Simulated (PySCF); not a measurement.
# La(Cp)3: forces at shaken geometries

How stiff is La(Cp)3? Its atoms are displaced at random by several amounts. The species was built from a template and needn't be a known compound.

Method: PBE, La lcecp-1-SVP with ECP46, C def2-SVP, H def2-SVP; scalar-relativistic core potentials, no spin–orbit coupling; program: PySCF 2.14.0.

2 further runs of the same task are left out: 1 for a known fault of the program, 1 that didn't finish. Runs told in other sessions of the task aren't counted.

## 1. Where the work starts

31 atoms, charge 0, spin multiplicity 1.

Bond lengths: La1–C2 2.878 Å, La1–C3 2.856 Å, La1–C4 2.850 Å, La1–C5 2.850 Å, La1–C6 2.856 Å, La1–C12 2.878 Å, La1–C13 2.856 Å, La1–C14 2.850 Å, La1–C15 2.850 Å, La1–C16 2.856 Å, La1–C22 2.878 Å, La1–C23 2.856 Å, La1–C24 2.850 Å, La1–C25 2.850 Å, La1–C26 2.856 Å, C2–C3 1.424 Å, C2–C6 1.424 Å, C2–H7 1.097 Å and more. Angles: C2–La1–C3 28.8°, C2–La1–C4 47.6°, C2–La1–C5 47.6°, C2–La1–C6 28.8°, C2–La1–C12 120.0°, C2–La1–C13 131.7°, C2–La1–C14 159.9°, C2–La1–C15 159.9°, C2–La1–C16 131.7°, C2–La1–C22 120.0°, C2–La1–C23 102.2°, C2–La1–C24 74.7°, C2–La1–C25 74.7°, C2–La1–C26 102.2°, C3–La1–C4 29.0°, C3–La1–C5 47.7°, C3–La1–C6 47.6°, C3–La1–C12 102.2° and more.

Geometry (Å):

```xyz
31

La    0.0000    0.0000    0.0000
C     2.6069   -1.2202    0.0000
C     2.5856   -0.3831   -1.1518
C     2.5810    0.9779   -0.7109
C     2.5810    0.9779    0.7109
C     2.5856   -0.3831    1.1518
H     2.6399   -2.3169    0.0000
H     2.6295   -0.7230   -2.1965
H     2.6051    1.8654   -1.3575
H     2.6051    1.8654    1.3575
H     2.6295   -0.7230    2.1965
C    -0.2468    2.8678    0.0000
C    -0.9611    2.4307   -1.1518
C    -2.1374    1.7462   -0.7109
C    -2.1374    1.7462    0.7109
C    -0.9611    2.4307    1.1518
H     0.6865    3.4446    0.0000
H    -0.6886    2.6387   -2.1965
H    -2.9180    1.3234   -1.3575
H    -2.9180    1.3234    1.3575
H    -0.6886    2.6387    2.1965
C    -2.3602   -1.6476    0.0000
C    -1.6245   -2.0476   -1.1518
C    -0.4436   -2.7242   -0.7109
C    -0.4436   -2.7242    0.7109
C    -1.6245   -2.0476    1.1518
H    -3.3264   -1.1278    0.0000
H    -1.9409   -1.9157   -2.1965
H     0.3129   -3.1887   -1.3575
H     0.3129   -3.1887    1.3575
H    -1.9409   -1.9157    2.1965
```

Formal oxidation states: La +3. Ligands: Cp is cyclopentadienyl. The 4f shell is empty and lies in the core potential. An earlier session relaxed this geometry at PBE, La lcecp-1-SVP with ECP46, C def2-SVP, H def2-SVP (singlet, point group C3h).

Its energy there is -611.145077 Eh.

## 2. Atoms moved at random, σ = 0.1 Å

The input, run.py (the lines that set the calculation):

```python
mol = gto.M(atom='''
La     0.09525     0.01551    -0.17939
C      2.61129    -1.10388     0.06392
C      2.48460    -0.40823    -1.33849
C      2.50525     0.95180    -0.77278
C      2.73465     0.99641     0.43214
C      2.62134    -0.35347     1.14318
H      2.70823    -2.27077     0.01880
H      2.58847    -0.74992    -2.06766
H      2.55937     1.95865    -1.24766
H      2.62832     1.95170     1.50871
H      2.60858    -0.71724     2.48381
C     -0.17849     2.89460     0.09672
C     -0.97542     2.44191    -1.16725
C     -2.19723     1.78592    -0.84128
C     -2.16860     1.76744     0.77773
C     -1.04350     2.51693     1.16558
H      0.59637     3.44212     0.03725
H     -0.82618     2.56876    -2.30129
H     -2.97305     1.20889    -1.29249
H     -2.87839     1.25744     1.36157
H     -0.80634     2.63785     2.10704
C     -2.49558    -1.61067    -0.06233
C     -1.52446    -2.16173    -1.09519
C     -0.38769    -2.67685    -0.75869
C     -0.37906    -2.58384     0.69233
C     -1.55993    -1.91875     1.22783
H     -3.34240    -1.25984    -0.00991
H     -1.93734    -2.02250    -1.97482
H      0.52842    -3.19737    -1.44286
H      0.43392    -3.39604     1.36835
H     -2.03041    -1.96483     2.06713''',
    basis={'La': 'lcecp-1-SVP', 'C': 'def2-SVP', 'H': 'def2-SVP'},
    ecp={'La': 'lcecp-1-SVP'},
    charge=0, spin=0)
mf = dft.RKS(mol, xc='PBE')
mf.grids.atom_grid = (50, 194)  # f atoms: unpruned, at least (60, 302)
mf = mf.density_fit()  # fitting sets: La AutoAux, C def2-universal-JKFIT, H def2-universal-JKFIT
mf.conv_tol = 1e-08; mf.max_cycle = 55
mf.kernel(dm0)  # dm0: the density of the relaxed state
```

Started as:

```console
$ OMP_NUM_THREADS=8 python run.py
```

Output:

```text
init E= -610.498073592832
  HOMO = -0.271076508175547  LUMO = -0.203732239423879  gap/eV = 1.83253
cycle= 1 E= -610.461570348598  delta_E= 0.0365  |g|= 0.736  |ddm|= 2.72
  HOMO = -0.11613644111622  LUMO = -0.0618116168956639  gap/eV = 1.47825
cycle= 2 E= -609.594220578536  delta_E= 0.867  |g|= 1.83  |ddm|= 4.36
  HOMO = -0.157282246235479  LUMO = -0.0807103694408084  gap/eV = 2.08363
cycle= 3 E= -610.619359061216  delta_E= -1.03  |g|= 0.237  |ddm|= 3.14
  HOMO = -0.170996721463208  LUMO = -0.0928348195150548  gap/eV = 2.12689
cycle= 4 E= -610.626436904327  delta_E= -0.00708  |g|= 0.166  |ddm|= 0.523
  HOMO = -0.168498120193302  LUMO = -0.0921466159827489  gap/eV = 2.07763
cycle= 5 E= -610.633544949138  delta_E= -0.00711  |g|= 0.0625  |ddm|= 0.309
  HOMO = -0.166563957907249  LUMO = -0.0893744428603132  gap/eV = 2.10043
cycle= 6 E= -610.634529737855  delta_E= -0.000985  |g|= 0.0243  |ddm|= 0.121
  HOMO = -0.167022198558614  LUMO = -0.0903087905810445  gap/eV = 2.08748
cycle= 7 E= -610.634693343781  delta_E= -0.000164  |g|= 0.00718  |ddm|= 0.0474
  HOMO = -0.167344761924587  LUMO = -0.090425887731298  gap/eV = 2.09307
cycle= 8 E= -610.634707686227  delta_E= -1.43e-05  |g|= 0.00207  |ddm|= 0.0142
  HOMO = -0.167294133985617  LUMO = -0.0903873689427588  gap/eV = 2.09274
cycle= 9 E= -610.63470878885  delta_E= -1.1e-06  |g|= 0.000817  |ddm|= 0.0036
  HOMO = -0.16726677675099  LUMO = -0.090364340956409  gap/eV = 2.09262
cycle= 10 E= -610.634708970875  delta_E= -1.82e-07  |g|= 0.000198  |ddm|= 0.00138
  HOMO = -0.167270786456562  LUMO = -0.0903710928741219  gap/eV = 2.09255
cycle= 11 E= -610.634708980449  delta_E= -9.57e-09  |g|= 9.22e-05  |ddm|= 0.000478
  HOMO = -0.167273908951612  LUMO = -0.0903689048805045  gap/eV = 2.09269
Extra cycle  E= -610.634708968982  delta_E= 1.15e-08  |g|= 0.000218  |ddm|= 0.000448
converged SCF energy = -610.634708968982
```

Run time: 38 s. Hardware: 8 threads of Arm Neoverse N1, shared host.

Read off: E = -610.634709 Eh (+13.888 eV from the relaxed state), HOMO -4.55 eV, LUMO -2.46 eV, Mulliken charge on La1 +0.66 e, largest force component 26.450 eV/Å. The large-core potential holds the 4f shell empty.

```tsv
atom	Fx	Fy	Fz (eV/Å)
La1	-1.843	0.649	0.923
C2	0.250	-6.660	-6.413
C3	-2.800	10.032	26.450
C4	0.035	1.395	-12.306
C5	0.119	1.783	18.046
C6	0.502	2.825	4.219
H7	-0.328	1.707	0.311
H8	3.044	-9.806	-21.440
H9	-0.326	-0.583	-0.792
H10	0.425	-2.021	-3.966
H11	0.217	1.352	-4.544
C12	-9.162	-5.467	-2.908
C13	0.223	0.325	-0.277
C14	2.124	0.428	6.207
C15	1.121	0.957	-5.321
C16	-0.485	-1.405	-4.999
H17	6.326	4.447	-0.138
H18	0.664	0.326	1.444
H19	-0.594	-0.242	-1.234
H20	-1.239	-0.624	1.179
H21	1.428	0.938	5.769
C22	16.409	-6.563	2.089
C23	-7.259	3.878	2.027
C24	6.845	-3.433	2.054
C25	1.889	-2.724	2.912
C26	1.300	-0.261	-10.101
H27	-9.676	4.126	-0.030
H28	-1.650	0.356	-5.794
H29	-2.719	1.461	1.832
H30	-2.361	2.901	-1.757
H31	-2.479	-0.096	6.558
```

## 3. Atoms moved at random, σ = 0.06 Å

The input, run.py (the lines that set the calculation):

```python
mol = gto.M(atom='''
La    -0.02217    -0.05993    -0.02355
C      2.45560    -1.19387     0.00174
C      2.57839    -0.35933    -1.13910
C      2.55079     0.94187    -0.70175
C      2.52021     0.96119     0.69583
C      2.63347    -0.29564     1.18723
H      2.61298    -2.26088    -0.08607
H      2.62986    -0.74163    -2.18174
H      2.51815     1.90266    -1.38632
H      2.61735     1.84273     1.28781
H      2.53308    -0.80954     2.11205
C     -0.22427     2.77803     0.05990
C     -0.94332     2.36605    -1.20369
C     -2.17822     1.83370    -0.72100
C     -2.05514     1.76591     0.79032
C     -0.94433     2.46976     1.23948
H      0.75923     3.44370     0.02113
H     -0.69983     2.55364    -2.15700
H     -2.94170     1.33939    -1.37714
H     -2.89907     1.26456     1.32211
H     -0.58048     2.70369     2.15303
C     -2.40062    -1.56776    -0.00745
C     -1.60549    -2.06053    -1.13900
C     -0.42052    -2.75990    -0.68099
C     -0.45401    -2.70163     0.72033
C     -1.59095    -2.02526     1.18247
H     -3.30518    -1.11426    -0.03272
H     -1.83045    -1.81273    -2.16073
H      0.29987    -3.21273    -1.37464
H      0.28610    -3.26442     1.42111
H     -1.89934    -1.92684     2.17836''',
    basis={'La': 'lcecp-1-SVP', 'C': 'def2-SVP', 'H': 'def2-SVP'},
    ecp={'La': 'lcecp-1-SVP'},
    charge=0, spin=0)
mf = dft.RKS(mol, xc='PBE')
mf.grids.atom_grid = (50, 194)  # f atoms: unpruned, at least (60, 302)
mf = mf.density_fit()  # fitting sets: La AutoAux, C def2-universal-JKFIT, H def2-universal-JKFIT
mf.conv_tol = 1e-08; mf.max_cycle = 55
mf.kernel(dm0)  # dm0: the density of the relaxed state
```

Started as:

```console
$ OMP_NUM_THREADS=8 python run.py
```

Output:

```text
init E= -611.022572405994
  HOMO = -0.211498004809565  LUMO = -0.116445763284894  gap/eV = 2.58650
cycle= 1 E= -611.023757539676  delta_E= -0.00119  |g|= 0.325  |ddm|= 1.39
  HOMO = -0.136765947374165  LUMO = -0.0764879200274091  gap/eV = 1.64025
cycle= 2 E= -610.939890337116  delta_E= 0.0839  |g|= 0.642  |ddm|= 1.33
  HOMO = -0.168154237692633  LUMO = -0.0883862257008126  gap/eV = 2.17060
cycle= 3 E= -611.051599196034  delta_E= -0.112  |g|= 0.0846  |ddm|= 0.884
  HOMO = -0.171491312358119  LUMO = -0.0886545508255949  gap/eV = 2.25410
cycle= 4 E= -611.053200379749  delta_E= -0.0016  |g|= 0.0406  |ddm|= 0.187
  HOMO = -0.170977031223483  LUMO = -0.0888875951825572  gap/eV = 2.23377
cycle= 5 E= -611.053644813992  delta_E= -0.000444  |g|= 0.0095  |ddm|= 0.0733
  HOMO = -0.170831721141166  LUMO = -0.0887681333145256  gap/eV = 2.23306
cycle= 6 E= -611.053665760871  delta_E= -2.09e-05  |g|= 0.00404  |ddm|= 0.0184
  HOMO = -0.170857924710804  LUMO = -0.0887214421428482  gap/eV = 2.23505
cycle= 7 E= -611.053669874328  delta_E= -4.11e-06  |g|= 0.00129  |ddm|= 0.00706
  HOMO = -0.170895628473144  LUMO = -0.0887835265087045  gap/eV = 2.23438
cycle= 8 E= -611.053670323261  delta_E= -4.49e-07  |g|= 0.000374  |ddm|= 0.00255
  HOMO = -0.17089263287612  LUMO = -0.0887816931270926  gap/eV = 2.23435
cycle= 9 E= -611.05367035471  delta_E= -3.14e-08  |g|= 0.000163  |ddm|= 0.000726
  HOMO = -0.17088807554615  LUMO = -0.0887765183774185  gap/eV = 2.23437
cycle= 10 E= -611.053670361993  delta_E= -7.28e-09  |g|= 4.1e-05  |ddm|= 0.0003
  HOMO = -0.170888147962605  LUMO = -0.0887766871101334  gap/eV = 2.23437
Extra cycle  E= -611.053670359505  delta_E= 2.49e-09  |g|= 0.000101  |ddm|= 0.000241
converged SCF energy = -611.053670359505
```

Wall time 37 s (8 threads of Arm Neoverse N1, shared host).

It gives: E = -611.053670 Eh (+2.487 eV from the relaxed state), HOMO -4.65 eV, LUMO -2.42 eV, Mulliken charge on La1 +0.59 e, largest force component 7.103 eV/Å. The large-core potential holds the 4f shell empty.

```tsv
atom	Fx	Fy	Fz (eV/Å)
La1	0.085	0.956	0.175
C2	1.795	0.945	0.815
C3	-0.569	-1.988	-1.068
C4	-0.161	3.959	-2.330
C5	0.711	2.237	0.442
C6	-1.577	-4.551	-2.301
H7	-0.088	-0.655	0.427
H8	-0.053	0.289	0.289
H9	0.193	-1.743	1.285
H10	-0.140	1.131	0.619
H11	0.217	0.180	1.750
C12	2.060	1.891	-2.591
C13	-0.965	-0.068	7.103
C14	1.123	-1.004	1.771
C15	-3.484	-1.077	-2.447
C16	0.046	-0.910	-4.569
H17	-1.838	-1.375	0.157
H18	1.289	0.940	-4.083
H19	0.226	0.329	0.682
H20	0.527	0.492	0.257
H21	1.002	0.688	3.656
C22	6.206	-3.721	0.616
C23	-0.426	0.476	1.713
C24	-1.338	0.823	-1.004
C25	1.806	-1.985	1.774
C26	-1.743	0.911	-3.308
H27	-3.221	1.768	-0.017
H28	-0.282	-0.089	-1.008
H29	0.146	-0.078	0.271
H30	-1.043	1.012	-1.064
H31	-0.504	0.219	1.986
```

## 4. Atoms moved at random, σ = 0.1 Å

The input, run.py (the lines that set the calculation):

```python
mol = gto.M(atom='''
La     0.00558     0.18127    -0.00213
C      2.62363    -1.20698     0.08001
C      2.63085    -0.45847    -1.18183
C      2.62178     1.06720    -0.80766
C      2.70680     1.04214     0.79902
C      2.54136    -0.19216     1.09067
H      2.65852    -2.42884    -0.08704
H      2.45456    -0.82503    -2.08415
H      2.52840     1.93322    -1.46164
H      2.76182     1.79354     1.38403
H      2.68030    -0.73568     2.39847
C     -0.28569     3.06571     0.07918
C     -0.89938     2.52485    -1.21282
C     -2.27492     1.49125    -0.65818
C     -2.25218     1.74016     0.71090
C     -1.00379     2.48628     1.26341
H      0.71427     3.30101    -0.05024
H     -0.62046     2.56037    -2.18273
H     -3.00089     1.29361    -1.23089
H     -2.97859     1.45423     1.45121
H     -0.76322     2.64889     2.10977
C     -2.50718    -1.57467     0.10267
C     -1.61119    -2.19320    -1.28861
C     -0.28426    -2.70732    -0.62344
C     -0.45257    -2.89423     0.68107
C     -1.66240    -2.06011     1.01415
H     -3.37430    -1.11343    -0.06201
H     -1.88505    -2.01272    -2.21389
H      0.49471    -3.19703    -1.49416
H      0.38255    -3.15029     1.44035
H     -1.94905    -1.83357     2.03652''',
    basis={'La': 'lcecp-1-SVP', 'C': 'def2-SVP', 'H': 'def2-SVP'},
    ecp={'La': 'lcecp-1-SVP'},
    charge=0, spin=0)
mf = dft.RKS(mol, xc='PBE')
mf.grids.atom_grid = (50, 194)  # f atoms: unpruned, at least (60, 302)
mf = mf.density_fit()  # fitting sets: La AutoAux, C def2-universal-JKFIT, H def2-universal-JKFIT
mf.conv_tol = 1e-08; mf.max_cycle = 55
mf.kernel(dm0)  # dm0: the density of the relaxed state
```

Started as:

```console
$ OMP_NUM_THREADS=8 python run.py
```

Output:

```text
init E= -610.410143559632
  HOMO = -0.288392183110732  LUMO = -0.193253072523532  gap/eV = 2.58887
cycle= 1 E= -610.534298363643  delta_E= -0.124  |g|= 0.746  |ddm|= 2.69
  HOMO = -0.0908860230901531  LUMO = -0.0728066268217393  gap/eV = 0.49197
cycle= 2 E= -609.495296551392  delta_E= 1.04  |g|=  1.9  |ddm|= 4.26
  HOMO = -0.167114239760245  LUMO = -0.0752918090635841  gap/eV = 2.49862
cycle= 3 E= -610.642957530257  delta_E= -1.15  |g|= 0.446  |ddm|= 3.42
  HOMO = -0.168494345763403  LUMO = -0.0949439587827712  gap/eV = 2.00141
cycle= 4 E= -610.697758344361  delta_E= -0.0548  |g|= 0.162  |ddm|= 0.858
  HOMO = -0.16913880387772  LUMO = -0.0948531843435223  gap/eV = 2.02141
cycle= 5 E= -610.700845995512  delta_E= -0.00309  |g|= 0.123  |ddm|= 0.346
  HOMO = -0.166630914320825  LUMO = -0.093315077237186  gap/eV = 1.99503
cycle= 6 E= -610.704794241994  delta_E= -0.00395  |g|= 0.0397  |ddm|= 0.21
  HOMO = -0.167410025280162  LUMO = -0.0935044555328197  gap/eV = 2.01107
cycle= 7 E= -610.705247479792  delta_E= -0.000453  |g|= 0.0124  |ddm|= 0.0712
  HOMO = -0.167598450180586  LUMO = -0.0936917528619094  gap/eV = 2.01110
cycle= 8 E= -610.705287288968  delta_E= -3.98e-05  |g|= 0.00387  |ddm|= 0.0183
  HOMO = -0.167683550811823  LUMO = -0.0936731344389266  gap/eV = 2.01393
cycle= 9 E= -610.705291208124  delta_E= -3.92e-06  |g|= 0.00153  |ddm|= 0.00616
  HOMO = -0.167719852382341  LUMO = -0.0936259582927104  gap/eV = 2.01620
cycle= 10 E= -610.705291866223  delta_E= -6.58e-07  |g|= 0.000561  |ddm|= 0.00299
  HOMO = -0.16769502413838  LUMO = -0.0936277565010233  gap/eV = 2.01547
cycle= 11 E= -610.705291947048  delta_E= -8.08e-08  |g|= 0.000228  |ddm|= 0.000913
  HOMO = -0.167699867531503  LUMO = -0.0936272501554321  gap/eV = 2.01562
cycle= 12 E= -610.705291960763  delta_E= -1.37e-08  |g|= 7.69e-05  |ddm|= 0.000343
  HOMO = -0.167700736905696  LUMO = -0.0936300119681714  gap/eV = 2.01557
cycle= 13 E= -610.705291962212  delta_E= -1.45e-09  |g|= 3.3e-05  |ddm|= 0.000125
  HOMO = -0.167699142196444  LUMO = -0.0936287125783348  gap/eV = 2.01556
Extra cycle  E= -610.705291960391  delta_E= 1.82e-09  |g|= 8.47e-05  |ddm|= 0.000148
converged SCF energy = -610.705291960391
```

It took 42 s on 8 threads of Arm Neoverse N1, shared host.

Read off: E = -610.705292 Eh (+11.967 eV from the relaxed state), HOMO -4.56 eV, LUMO -2.55 eV, Mulliken charge on La1 +0.66 e, largest force component 16.185 eV/Å. The large-core potential holds the 4f shell empty.

```tsv
atom	Fx	Fy	Fz (eV/Å)
La1	0.261	-1.577	-0.111
C2	-0.346	-0.867	-3.665
C3	0.199	5.144	7.130
C4	0.068	-3.862	2.797
C5	-0.789	0.679	-10.601
C6	1.068	-10.401	7.246
H7	-0.225	3.136	1.457
H8	-0.456	-1.898	-4.844
H9	0.292	0.254	-0.223
H10	0.463	6.038	4.445
H11	-0.568	1.934	-3.650
C12	-4.937	-4.355	-2.058
C13	-3.409	-1.872	8.400
C14	9.574	6.241	3.968
C15	2.954	1.629	1.317
C16	-4.376	-2.503	-16.185
H17	2.569	1.462	0.390
H18	1.231	0.423	-3.782
H19	-6.210	-2.145	-4.961
H20	-0.785	-0.587	0.422
H21	3.018	2.262	12.384
C22	6.643	-4.341	-6.646
C23	2.431	1.085	10.043
C24	-1.685	-0.973	-9.173
C25	-0.110	2.230	4.456
C26	1.284	-1.033	4.050
H27	-3.985	2.102	-0.040
H28	-1.244	0.782	-5.571
H29	-1.733	1.178	2.781
H30	-1.415	0.171	-0.926
H31	0.221	-0.336	1.148
```

## 5. Results

| σ (Å) | energy rise (eV) | harmonic estimate −½ F·u (eV) | largest force component (eV/Å) |
| --- | --- | --- | --- |
| 0.1 | 13.888 | 13.988 | 26.45 |
| 0.06 | 2.487 | 2.458 | 7.10 |
| 0.1 | 11.967 | 10.812 | 16.18 |

Every displacement raises the energy. For a harmonic well the rise equals −½ F·u; the two differ by at most 10 % here (a move with σ = 0.1 Å), from anharmonicity, the grid and the small forces left at the relaxed point. The largest moves cost over 1 eV, far outside the harmonic range, so agreement there can come from errors that cancel between squeezed and stretched bonds. These are double-zeta-type bases without diffuse functions. Spin–orbit coupling is left out. The core potential fixes the 4f count, so no charge can pass from the ligands into that shell.
